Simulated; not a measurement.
Debugging energies of removing a hydrogen of C3H5ClO, SMILES COC=CCl (the Python package of the program (0.2.0)).

Script `c3h5clo_bde.py`:
```python
"""X-H bond energies and deprotonation of C3H5ClO without relaxation."""

import dft as az


def total_energy(molecule, charge=0, unpaired=0):
    calc = (
        molecule.calculation()
        .basis(gaussian="def2-SVP")
        .functional("pbe0")
    )
    if charge:
        calc = calc.charge(charge)
    if unpaired:
        calc = calc.spin("collinear", total=unpaired)
    return calc.report["free_energy_ev"]

def without(molecule, index):
    rest = az.Crystal.molecule()
    for i, site in enumerate(molecule.cartesian_sites):
        if i != index:
            rest = rest.atom(site.symbol, site.position_ang)
    return rest


def main() -> None:
    geometry_ang = [
        ("C", (0.5997, -1.5452, 0.5854)),
        ("O", (-0.3251, -0.3828, 0.6944)),
        ("C", (-0.1216, 0.5726, -0.2759)),
        ("C", (-0.8261, 1.626, -0.4242)),
        ("Cl", (-0.6348, 2.8186, -1.6194)),
        ("H", (0.2887, -2.2058, 1.3515)),
        ("H", (0.4548, -1.9833, -0.3968)),
        ("H", (1.6322, -1.181, 0.7148)),
        ("H", (0.7993, 0.4399, -0.826)),
        ("H", (-1.7841, 1.7899, 0.1991)),
    ]
    molecule = az.Crystal.molecule()
    for symbol, xyz in geometry_ang:
        molecule = molecule.atom(symbol, xyz)

    whole = total_energy(molecule, 0)
    hydrogen = total_energy(az.Crystal.molecule().atom("H", (0, 0, 0)), 0, 1)
    print(f"E(molecule) = {whole:.5f} eV, E(H) = {hydrogen:.5f} eV")
    for index in [7, 8, 9]:
        radical = total_energy(without(molecule, index), 0, 1)
        print(f"H{index}: homolysis {23.060548 * (radical + hydrogen - whole):.1f} kcal/mol")
        anion = total_energy(without(molecule, index), -1)
        print(f"H{index}: loss of a proton {23.060548 * (anion - whole):.1f} kcal/mol")


if __name__ == "__main__":
    main()
```

```console
$ python c3h5clo_bde.py
Traceback (most recent call last):
  File "c3h5clo_bde.py", line 54, in <module>
    main()
    ~~~~^^
  File "c3h5clo_bde.py", line 43, in main
    whole = total_energy(molecule, 0)
  File "c3h5clo_bde.py", line 16, in total_energy
    return calc.report["free_energy_ev"]
           ^^^^^^^^^^^
AttributeError: 'Calculation' object has no attribute 'report'
$ echo $?
1
```

Why does it end like this?

The fault: the calculation is never run. The change:

The script, `c3h5clo_bde.py`:
```python
"""X-H bond energies and deprotonation of C3H5ClO without relaxation."""

import dft as az


def total_energy(molecule, charge=0, unpaired=0):
    calc = (
        molecule.calculation()
        .basis(gaussian="def2-SVP")
        .functional("pbe0")
    )
    if charge:
        calc = calc.charge(charge)
    if unpaired:
        calc = calc.spin("collinear", total=unpaired)
    return calc.run(threads=1, pin="off").report["free_energy_ev"]

def without(molecule, index):
    rest = az.Crystal.molecule()
    for i, site in enumerate(molecule.cartesian_sites):
        if i != index:
            rest = rest.atom(site.symbol, site.position_ang)
    return rest


def main() -> None:
    geometry_ang = [
        ("C", (0.5997, -1.5452, 0.5854)),
        ("O", (-0.3251, -0.3828, 0.6944)),
        ("C", (-0.1216, 0.5726, -0.2759)),
        ("C", (-0.8261, 1.626, -0.4242)),
        ("Cl", (-0.6348, 2.8186, -1.6194)),
        ("H", (0.2887, -2.2058, 1.3515)),
        ("H", (0.4548, -1.9833, -0.3968)),
        ("H", (1.6322, -1.181, 0.7148)),
        ("H", (0.7993, 0.4399, -0.826)),
        ("H", (-1.7841, 1.7899, 0.1991)),
    ]
    molecule = az.Crystal.molecule()
    for symbol, xyz in geometry_ang:
        molecule = molecule.atom(symbol, xyz)

    whole = total_energy(molecule, 0)
    hydrogen = total_energy(az.Crystal.molecule().atom("H", (0, 0, 0)), 0, 1)
    print(f"E(molecule) = {whole:.5f} eV, E(H) = {hydrogen:.5f} eV")
    for index in [7, 8, 9]:
        radical = total_energy(without(molecule, index), 0, 1)
        print(f"H{index}: homolysis {23.060548 * (radical + hydrogen - whole):.1f} kcal/mol")
        anion = total_energy(without(molecule, index), -1)
        print(f"H{index}: loss of a proton {23.060548 * (anion - whole):.1f} kcal/mol")


if __name__ == "__main__":
    main()
```

After the fix:

`python c3h5clo_bde.py` gives:
```text
E(molecule) = -17742.61233 eV, E(H) = -13.61361 eV
H7: homolysis 108.6 kcal/mol
H7: loss of a proton 420.4 kcal/mol
H8: homolysis 111.8 kcal/mol
H8: loss of a proton 409.9 kcal/mol
H9: homolysis 111.7 kcal/mol
H9: loss of a proton 413.7 kcal/mol
```

Caveats:
- Total energies depend on the basis set; only differences at equal settings carry meaning.
- The geometry is a force-field or estimated start, not a minimum of this method, and the basis set is short of its limit. All parts are taken at fixed geometry, without zero-point energy.
- Anions want diffuse functions, which this basis lacks.
- Finished in 29 s on 1 thread of Arm Neoverse V1 (shared host), peak memory 0.3 GiB.

(Lines on the test bed's own set-up are left out of the output.)
